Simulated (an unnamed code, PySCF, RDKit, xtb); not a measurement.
# CH3AlBrFTe: a search for the lowest isomer, part 3 of 3

Only the formula CH3AlBrFTe is given. Aim: find the structure of lowest free energy at 298.15 K, then its properties.

xtb, the unnamed code and PySCF; isolated molecules. Earlier steps stand in the parts before.

## Step 11: c850a at MP2/def2-TZVPP

input.yaml reads:

```yaml
crystal:
  periodic: [false, false, false]
  atoms:
    - symbol: C
      position_ang: [-0.008039, 1.139112, -0.034560]
    - symbol: Al
      position_ang: [-3.366451, 0.546720, 0.291509]
    - symbol: Br
      position_ang: [-2.805691, -1.415951, -0.645205]
    - symbol: F
      position_ang: [-4.959895, 0.810179, 0.679683]
    - symbol: Te
      position_ang: [-1.663753, 2.306593, 0.748915]
    - symbol: H
      position_ang: [0.882756, 1.770327, 0.073761]
    - symbol: H
      position_ang: [0.107892, 0.219075, 0.548684]
    - symbol: H
      position_ang: [-0.181489, 0.909315, -1.091529]
basis:
  gaussian:
    orbitals: def2-TZVPP
correlation:
  method: mp2
  frozen_orbitals: {H: 0, Br: 9, Te: 4, C: 1, F: 1, Al: 5}
```

Run with:

```sh
$ dft run input.yaml --threads 2 --pin off --max-ram 4350MiB --events-out events.jsonl --progress --plain --runs-dir runs
```

The log of the run, shortened:

```text
Warning: RAYON_NUM_THREADS=2 ignored (pool sized by the plan → 2); use --threads N
Functional definition: HF
  name "HF"
[...]
1679 factors; integrals over basis functions are off by at most 1.0e-3 eV
[...]
mean field -87638.41482287 eV, -3220.6523412892 hartree, gradient 1.8e-6 eV, S^2 0.000000; 0 other end points of the search recorded, 0 dependent functions left out
20 core orbitals not correlated: weight in the atoms' cores, before any rotation towards them, 1.000 or more for the frozen orbitals, at most 0.000 for the correlated occupied ones
reference -87638.41482287 eV, -3220.6523412892 hartree; 25, 25 occupied and 199, 199 virtual orbitals, 1679 factors
second order -33.64766486 eV of doubles, -0.00000000 eV of singles
Total energy: -87672.06248772 eV, -3221.8888701655 hartree
```

Wall time 11 s (2 threads of Arm Neoverse V1, shared host); peak memory 0.7 GiB.

## Step 12: c327a at CCSD(T)/def2-SVP

input.yaml reads:

```yaml
crystal:
  periodic: [false, false, false]
  atoms:
    - {symbol: C, position_ang: [-1.359430, -0.989544, 0.584232]}
    - {symbol: Al, position_ang: [-2.066818, 0.413976, 1.699000]}
    - {symbol: Br, position_ang: [-4.162898, 1.187536, 1.441026]}
    - {symbol: F, position_ang: [-1.177576, 0.966731, 2.993695]}
    - {symbol: Te, position_ang: [-0.628295, 0.567615, -0.814549]}
    - {symbol: H, position_ang: [-0.447734, -1.491816, 0.939009]}
    - {symbol: H, position_ang: [-1.985226, -1.689566, 0.017847]}
    - {symbol: H, position_ang: [-2.125064, 0.747700, -1.520552]}
basis:
  gaussian:
    orbitals: def2-SVP
correlation:
  method: ccsd_t
  frozen_orbitals: {H: 0, Br: 9, Te: 4, C: 1, F: 1, Al: 5}
```

Run with:

```sh
$ dft run input.yaml --threads 2 --pin off --max-ram 4350MiB --events-out events.jsonl --progress --plain --runs-dir runs
```

The log of the run, shortened:

```text
Warning: RAYON_NUM_THREADS=2 ignored (pool sized by the plan → 2); use --threads N
[... 2 set-up lines as earlier in the session ...]
[...]
1225 factors; integrals over basis functions are off by at most 6.3e-4 eV
[...]
mean field -87621.34151164 eV, -3220.0249086743 hartree, gradient 1.1e-6 eV, S^2 0.000000; 0 other end points of the search recorded, 0 dependent functions left out
20 core orbitals not correlated: weight in the atoms' cores, before any rotation towards them, 1.000 or more for the frozen orbitals, at most 0.000 for the correlated occupied ones
reference -87621.34151164 eV, -3220.0249086743 hartree; 25, 25 occupied and 74, 74 virtual orbitals, 1225 factors
second order -20.10277532 eV of doubles, -0.00000000 eV of singles
cycle   1  -20.36287170 eV  change   -2.6e-1 eV  update   1.0e-1
[...]
cycle   9  -20.91817455 eV  change   -3.2e-5 eV  update   3.4e-5
perturbative correction -0.51943784 eV, -0.0190889885 hartree
Total energy: -87642.77912402 eV, -3220.8127263985 hartree
```

Wall time 29 s (2 threads of Arm Neoverse V1, shared host); peak memory 0.66 GiB.

## Step 13: The ranking

Energies in kcal/mol from c850a; G adds the thermal terms to the CCSD(T)/def2-SVP + MP2/def2-TZVPP - MP2/def2-SVP energy. The columns left of the relaxed level are at the tight-binding geometries.

```
label                       SMILES     spin  GFN2-xTB  HF/STO-3G  r2SCAN-D4/def2-SVP  PBE0-D3(BJ)/def2-SVP  HF/def2-SVP  MP2/def2-SVP  CCSD(T)/def2-SVP + MP2/def2-TZVPP - MP2/def2-SVP     G  share at equilibrium     T1
c850a           C[Te][Al]([F])[Br]  singlet       0.0        0.0                 0.0                   0.0          0.0           0.0                                               0.0   0.0               100.0 %  0.010
c218a  [F][Al]1([Br])[CH2][TeH]1 ‡  singlet      23.0       37.5                22.3                  22.0         25.4          23.0                                              21.7  19.6               < 0.1 %  0.010
c327a  [F][Al]1([Br])[CH2][TeH]1 ‡  singlet      23.0       37.0                22.3                  22.0         25.5          23.0                                              21.7  19.6               < 0.1 %  0.010
```

‡ marks the bonded skeleton alone, with all bonds drawn single: no Lewis structure was assigned that passes a check against the bond lengths.

Lowest found: c850a, `C[Te][Al]([F])[Br]`, a singlet of point group Cs. Bond lengths: Al2–Br3 2.246 Å, Al2–F4 1.661 Å, C1–Te5 2.172 Å, Al2–Te5 2.491 Å, C1–H6 1.097 Å, C1–H7 1.095 Å, C1–H8 1.095 Å. Angles: Br3–Al2–F4 118.4°, Br3–Al2–Te5 121.6°, F4–Al2–Te5 120.0°, C1–Te5–Al2 94.3°, Te5–C1–H6 105.9°, Te5–C1–H7 109.9°, Te5–C1–H8 109.9°, H6–C1–H7 110.2°, H6–C1–H8 110.2°, H7–C1–H8 110.7°.

```xyz
8

C    -0.0080    1.1391   -0.0346
Al   -3.3665    0.5467    0.2915
Br   -2.8057   -1.4160   -0.6452
F    -4.9599    0.8102    0.6797
Te   -1.6638    2.3066    0.7489
H     0.8828    1.7703    0.0738
H     0.1079    0.2191    0.5487
H    -0.1815    0.9093   -1.0915
```

## Step 14: Density, orbitals and dipole (PBE0/def2-SVPD)

input.yaml reads:

```yaml
crystal:
  periodic: [false, false, false]
  atoms:
    - symbol: C
      position_ang: [-0.008039, 1.139112, -0.034560]
    - symbol: Al
      position_ang: [-3.366451, 0.546720, 0.291509]
    - symbol: Br
      position_ang: [-2.805691, -1.415951, -0.645205]
    - symbol: F
      position_ang: [-4.959895, 0.810179, 0.679683]
    - symbol: Te
      position_ang: [-1.663753, 2.306593, 0.748915]
    - symbol: H
      position_ang: [0.882756, 1.770327, 0.073761]
    - symbol: H
      position_ang: [0.107892, 0.219075, 0.548684]
    - symbol: H
      position_ang: [-0.181489, 0.909315, -1.091529]
basis:
  gaussian: {orbitals: def2-SVPD}
hamiltonian: {xc: {name: PBE0}}
output: {forces: true, orbitals: {seedname: orbitals}}
```

Run with:

```sh
$ dft run input.yaml --threads 2 --pin off --max-ram 4350MiB --events-out events.jsonl --progress --plain --runs-dir runs
```

The log of the run, shortened:

```text
Warning: RAYON_NUM_THREADS=2 ignored (pool sized by the plan → 2); use --threads N
[... 2 set-up lines as earlier in the session ...]
[...]
1709 factors; integrals over basis functions are off by at most 1.2e-3 eV
[...]
mean field -87716.23921428 eV, -3223.5123349223 hartree, gradient 2.3e-5 eV, S^2 0.000000; 0 other end points of the search recorded, 0 dependent functions left out
[...]
Atom 3 at    -4.959895     0.810179     0.679683 Å, force    -0.323650     0.059680     0.081641 eV/Å
Atom 4 at    -1.663753     2.306593     0.748915 Å, force    -0.001006     0.042964     0.018957 eV/Å
Atom 5 at     0.882756     1.770327     0.073761 Å, force    -0.017765    -0.035144    -0.011380 eV/Å
Atom 6 at     0.107892     0.219075     0.548684 Å, force     0.012565     0.033420    -0.021500 eV/Å
Atom 7 at    -0.181489     0.909315    -1.091529 Å, force     0.022664     0.009921     0.033611 eV/Å
Dipole moment:     0.547824     0.088674    -0.056375 e Å
```

Wall time 8.7 s (2 threads of Arm Neoverse V1, shared host); peak memory 0.54 GiB.

## Step 15: Frequencies after a tight-binding relaxation (GFN2-xTB)

start.xyz reads:

```xyz
8
c850a
C     -0.008039     1.139112    -0.034560
Al    -3.366451     0.546720     0.291509
Br    -2.805691    -1.415951    -0.645205
F     -4.959895     0.810179     0.679683
Te    -1.663753     2.306593     0.748915
H      0.882756     1.770327     0.073761
H      0.107892     0.219075     0.548684
H     -0.181489     0.909315    -1.091529
```

Run with:

```sh
$ xtb start.xyz --gfn 2 --ohess tight
```

The log of the run, shortened:

```text
[...]
         ::                     SUMMARY                     ::
         :::::::::::::::::::::::::::::::::::::::::::::::::::::
         :: total energy             -16.818320900834 Eh    ::
         :: gradient norm              0.000473466310 Eh/a0 ::
         :: HOMO-LUMO gap              3.318417806090 eV    ::
         ::.................................................::
         :: SCC energy               -16.912495526325 Eh    ::
         :: -> isotropic ES            0.045876806315 Eh    ::
         :: -> anisotropic ES          0.001145734746 Eh    ::
         :: -> anisotropic XC         -0.006458438929 Eh    ::
         :: -> dispersion             -0.006281148367 Eh    ::
         :: repulsion energy           0.094174625491 Eh    ::
         :: add. restraining           0.000000000000 Eh    ::
         :: total charge               0.000000000000 e     ::
         :::::::::::::::::::::::::::::::::::::::::::::::::::::
[...]
          | TOTAL ENERGY              -16.818320900937 Eh   |
          | TOTAL ENTHALPY            -16.769337628497 Eh   |
          | TOTAL FREE ENERGY         -16.813672226935 Eh   |
          | GRADIENT NORM               0.000473393371 Eh/α |
[...]
```

## Step 16: Electronic excitations (TD-B3LYP/def2-SVPD)

An in-house driver calls PySCF's response routines at TD-B3LYP/def2-SVPD; it has no typed input.

The log of the run:

```text
coarse grid: 39608 points
cycle   1  E = -3219.7300912831  dE = -2.460e+01  |g| = 3.498e+00  |ddm| = 1.176e+01
cycle   2  E = -3103.8280675955  dE =  1.159e+02  |g| = 1.440e+01  |ddm| = 6.892e+01
cycle   3  E = -3218.2324696082  dE = -1.144e+02  |g| = 3.166e+00  |ddm| = 6.765e+01
cycle   4  E = -3222.0295288576  dE = -3.797e+00  |g| = 1.714e+00  |ddm| = 7.423e+00
cycle   5  E = -3223.9010569934  dE = -1.872e+00  |g| = 9.198e-01  |ddm| = 4.455e+00
cycle   6  E = -3224.0519037341  dE = -1.508e-01  |g| = 5.461e-01  |ddm| = 1.172e+00
cycle   7  E = -3224.1671218249  dE = -1.152e-01  |g| = 2.479e-01  |ddm| = 8.333e-01
cycle   8  E = -3224.1861104115  dE = -1.899e-02  |g| = 1.185e-01  |ddm| = 4.238e-01
cycle   9  E = -3224.1915861339  dE = -5.476e-03  |g| = 1.360e-02  |ddm| = 2.013e-01
cycle  10  E = -3224.1916423005  dE = -5.617e-05  |g| = 7.892e-03  |ddm| = 2.891e-02
cycle  11  E = -3224.1916559126  dE = -1.361e-05  |g| = 2.316e-03  |ddm| = 1.100e-02
cycle  12  E = -3224.1916571356  dE = -1.223e-06  |g| = 6.183e-04  |ddm| = 3.042e-03
final grid: 77936 points
cycle  13  E = -3224.1916511680  dE =  3.926e-08  |g| = 9.500e-04  |ddm| = 2.709e-03
cycle  14  E = -3224.1916508706  dE =  2.974e-07  |g| = 1.557e-03  |ddm| = 2.088e-03
cycle  15  E = -3224.1916513600  dE = -4.895e-07  |g| = 9.542e-05  |ddm| = 1.248e-03
cycle  16  E = -3224.1916513625  dE = -2.415e-09  |g| = 1.197e-05  |ddm| = 1.132e-04
cycle  17  E = -3224.1916513625  dE = -4.729e-11  |g| = 3.609e-06  |ddm| = 1.944e-05
converged SCF energy = -3224.1916513625

Static polarisability (au): isotropic 102.705, principal 80.912 102.154 125.050

Singlet excitations
state   eV       nm        f      main configurations
  1   3.9187    316.4   0.01184   H->L 0.96
  2   4.3874    282.6   0.01451   H->L+1 0.97
  3   4.7000    263.8   0.04648   H->L+2 0.88, H-1->L 0.10
  4   5.8477    212.0   0.21981   H-1->L 0.64, H-1->L+1 0.15, H-2->L 0.09
  5   5.9218    209.4   0.00004   H-1->L+2 0.85, H->L+4 0.09
  6   6.0013    206.6   0.02742   H->L+3 0.96
  7   6.0132    206.2   0.08280   H-1->L+1 0.74, H-2->L 0.17
  8   6.1241    202.5   0.00972   H->L+4 0.80, H-3->L 0.11

Triplet excitations (Tamm-Dancoff, eV): 3.5618 3.9988 4.0190
```

The roots found:

```
excited state  energy (eV)  strength
            1        3.919    0.0118
            2        4.387    0.0145
            3        4.700    0.0465
            4        5.848    0.2198
            5        5.922    0.0000
            6        6.001    0.0274
            7        6.013    0.0828
            8        6.124    0.0097
```

## Step 17: The cation at the same geometry (PBE0/def2-SVPD)

input.yaml reads:

```yaml
crystal:
  periodic: [false, false, false]
  atoms:
    - {symbol: C, position_ang: [-0.008039, 1.139112, -0.034560]}
    - {symbol: Al, position_ang: [-3.366451, 0.546720, 0.291509]}
    - {symbol: Br, position_ang: [-2.805691, -1.415951, -0.645205]}
    - {symbol: F, position_ang: [-4.959895, 0.810179, 0.679683]}
    - {symbol: Te, position_ang: [-1.663753, 2.306593, 0.748915]}
    - {symbol: H, position_ang: [0.882756, 1.770327, 0.073761]}
    - {symbol: H, position_ang: [0.107892, 0.219075, 0.548684]}
    - {symbol: H, position_ang: [-0.181489, 0.909315, -1.091529]}
basis:
  gaussian:
    orbitals: def2-SVPD
total_charge: 1
magnetization:
  spin_polarized: true
  initial_magnetization: 1
hamiltonian:
  xc: pbe0
```

Run with:

```sh
$ dft run input.yaml --threads 2 --pin off --max-ram 4350MiB --events-out events.jsonl --progress --plain --runs-dir runs
```

The log of the run, shortened:

```text
Warning: RAYON_NUM_THREADS=2 ignored (pool sized by the plan → 2); use --threads N
[... 2 set-up lines as earlier in the session ...]
[...]
1709 factors; integrals over basis functions are off by at most 1.2e-3 eV
[...]
mean field -87707.47294986 eV, -3223.1901806470 hartree, gradient 2.3e-5 eV, S^2 0.753706; 2 other end points of the search recorded, 0 dependent functions left out
reference -87707.47300409 eV, -3223.1901826400 hartree; 45, 44 occupied and 122, 123 virtual orbitals, 1709 factors
Total energy: -87707.47300409 eV, -3223.1901826400 hartree
```

Run time: 16 s. Hardware: 2 threads of Arm Neoverse V1, shared host; peak memory 0.78 GiB.

Difference from the parent: 8.77 eV.

## Step 18: The anion at the same geometry (PBE0/def2-SVPD)

input.yaml, as its differences from that of step 17:

```diff
@@ -12,9 +12,6 @@
 basis:
-  gaussian:
-    orbitals: def2-SVPD
-total_charge: 1
-magnetization:
-  spin_polarized: true
-  initial_magnetization: 1
-hamiltonian:
-  xc: pbe0
+  gaussian: {orbitals: def2-SVPD}
+total_charge: -1
+magnetization: {spin_polarized: true, initial_magnetization: 1}
+hamiltonian: {xc: pbe0}
+scf: {lower_state_search: "off"}
```

Run with:

```sh
$ dft run input.yaml --threads 2 --pin off --max-ram 4350MiB --events-out events.jsonl --progress --plain --runs-dir runs
```

The log of the run, shortened:

```text
Warning: RAYON_NUM_THREADS=2 ignored (pool sized by the plan → 2); use --threads N
[... 2 set-up lines as earlier in the session ...]
[...]
1709 factors; integrals over basis functions are off by at most 1.2e-3 eV
[...]
mean field -87716.39631604 eV, -3223.5181083056 hartree, gradient 6.6e-6 eV, S^2 0.754235; 0 other end points of the search recorded, 0 dependent functions left out
reference -87716.39635814 eV, -3223.5181098529 hartree; 46, 45 occupied and 121, 122 virtual orbitals, 1709 factors
Total energy: -87716.39635814 eV, -3223.5181098529 hartree
Checks for a lower state left out: stability, starts, cluster_reference, orbital_swaps, neighbouring_geometries, increment
```

Wall time 12 s (2 threads of Arm Neoverse V1, shared host); peak memory 0.58 GiB.

Parent less the species with the added electron: 0.16 eV.

## Step 19: The triplet at the same geometry (PBE0/def2-SVPD)

input.yaml, as its differences from that of step 18:

```diff
@@ -12,6 +12,8 @@
 basis:
-  gaussian: {orbitals: def2-SVPD}
-total_charge: -1
-magnetization: {spin_polarized: true, initial_magnetization: 1}
-hamiltonian: {xc: pbe0}
-scf: {lower_state_search: "off"}
+  gaussian:
+    orbitals: def2-SVPD
+magnetization:
+  spin_polarized: true
+  initial_magnetization: 2
+hamiltonian:
+  xc: {name: PBE0}
```

Run with:

```sh
$ dft run input.yaml --threads 2 --pin off --max-ram 4350MiB --events-out events.jsonl --progress --plain --runs-dir runs
```

The log of the run, shortened:

```text
Warning: RAYON_NUM_THREADS=2 ignored (pool sized by the plan → 2); use --threads N
[... 2 set-up lines as earlier in the session ...]
[...]
1709 factors; integrals over basis functions are off by at most 1.2e-3 eV
[...]
mean field -87712.50502344 eV, -3223.3751059401 hartree, gradient 6.2e-6 eV, S^2 2.005094; 8 other end points of the search recorded, 0 dependent functions left out
reference -87712.50508090 eV, -3223.3751080516 hartree; 46, 44 occupied and 121, 123 virtual orbitals, 1709 factors
Total energy: -87712.50508090 eV, -3223.3751080516 hartree
```

Run time: 41 s. Hardware: 2 threads of Arm Neoverse V1, shared host; peak memory 0.79 GiB.

It lies 3.73 eV above the singlet.

## Step 20: Results

This closing draws on all 3 parts.

```
                                                       quantity                                                                                 value
                                         lowest structure found                                                       C[Te][Al]([F])[Br], singlet, Cs
                                                  next finalist                       [F][Al]1([Br])[CH2][TeH]1 ‡, singlet, 19.6 kcal/mol higher in G
                      share at equilibrium, among the finalists                                                                               100.0 %
                                                         funnel  118 starts, 97 minima at GFN2-xTB, 13 screening runs, 2 rescued, 3 relaxed, 3 ranked
harmonic wavenumbers, lowest and highest (PBE0-D3(BJ)/def2-SVP)                                                                      33 and 3237 cm⁻¹
                            rotational constants, same geometry                                                         0.07245, 0.0192, 0.01523 cm⁻¹
                                 dipole moment (PBE0/def2-SVPD)                                                                                2.68 D
                                   HOMO energy (PBE0/def2-SVPD)                                                                              -6.82 eV
                                   LUMO energy (PBE0/def2-SVPD)                                                                              -1.48 eV
                                 HOMO–LUMO gap (PBE0/def2-SVPD)                                                                               5.34 eV
                         lowest excitation (TD-B3LYP/def2-SVPD)                                                                   3.92 eV (f = 0.012)
                   strongest of the states computed, same level                                                                   5.85 eV (f = 0.220)
            lowest triplet excitation, same level, Tamm-Dancoff                                                                               3.56 eV
                                     vertical ionisation energy                                                                               8.77 eV
                                     vertical electron affinity                                                                               0.16 eV
                                  vertical triplet less singlet                                                                              +3.73 eV
```

What this shows: `C[Te][Al]([F])[Br]` comes out lowest. The margin of 19.6 kcal/mol over the next finalist is beyond the usual error of the last level; it says nothing of structures that weren't ranked. GFN2-xTB, HF/STO-3G, r2SCAN-D4/def2-SVP, PBE0-D3(BJ)/def2-SVP, HF/def2-SVP and MP2/def2-SVP already put its bonding pattern lowest among the structures in one piece. Spin-orbit coupling, which matters for elements this heavy, is left out. 4 minima inside the window were never screened. Lowest found is not proven lowest: the search is finite, and each finalist counts with one conformer. Patterns outside the rules of the enumeration were met only by chance.

‡ marks the bonded skeleton alone, with all bonds drawn single: no Lewis structure was assigned that passes a check against the bond lengths.
